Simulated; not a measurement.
# MgSc2: the cost of one run

Method: DFT PBE, scalar-relativistic, plane waves, PAW.

## 1. The starting structure

The structure is hexagonal, space group P6/mmm (No. 191). Conventional cell: a = 4.208 Å, b = 4.208 Å, c = 4.544 Å, α = 90.00°, β = 90.00°, γ = 120.00°. Around Mg (site symmetry 6/mmm) lie 12 Sc at 3.33 Å. Sc (site symmetry -6m2) is surrounded by 3 Sc at 2.43 Å.

As a file:

```
CELL_PARAMETERS angstrom
4.20800 0.00000 0.00000
-2.10400 3.64423 0.00000
0.00000 0.00000 4.54352
ATOMIC_POSITIONS crystal
Mg 0.00000 0.00000 0.00000
Sc 0.33333 0.66667 0.50000
Sc 0.66667 0.33333 0.50000
```

(A quick probe on a coarse mesh, which set the mesh and smearing, is not shown.)

## 3. Rough relaxation on the coarse mesh

input.yaml reads:

```yaml
crystal:
  lattice:
    - [4.2079983129, 0.0, 0.0]
    - [-2.1039991565, 3.6442334381, 0.0]
    - [0.0, 0.0, 4.5435197731]
  atoms:
    - { symbol: Mg, position: [0.0, 0.0, 0.0] }
    - { symbol: Sc, position: [0.3333333333, 0.6666666667, 0.5] }
    - { symbol: Sc, position: [0.6666666667, 0.3333333333, 0.5] }
basis:
  ecutwfc: 420
kpoints:
  mp_grid: { grid: [6, 6, 4] }
hamiltonian:
  xc: pbe
scf:
  occupations: { method: gaussian, width: 0.1 }
  lower_state_search: "off"
output:
  forces: true
  stress: true
  eigenvalues: true
relax:
  adjacent_minimum: "off"
  f_tol: 0.04
  max_steps: 70
  cell: { stress_tol: 0.4 }
```

Command:

```
$ dft run input.yaml --threads 1 --pin off --max-ram 2560MiB --backend cpu --events-out ev --progress --plain --runs-dir out
```

What time and memory should one allow on 1 thread of Arm Neoverse V1, shared host?

About 31 s, with a peak of 0.33 GiB.
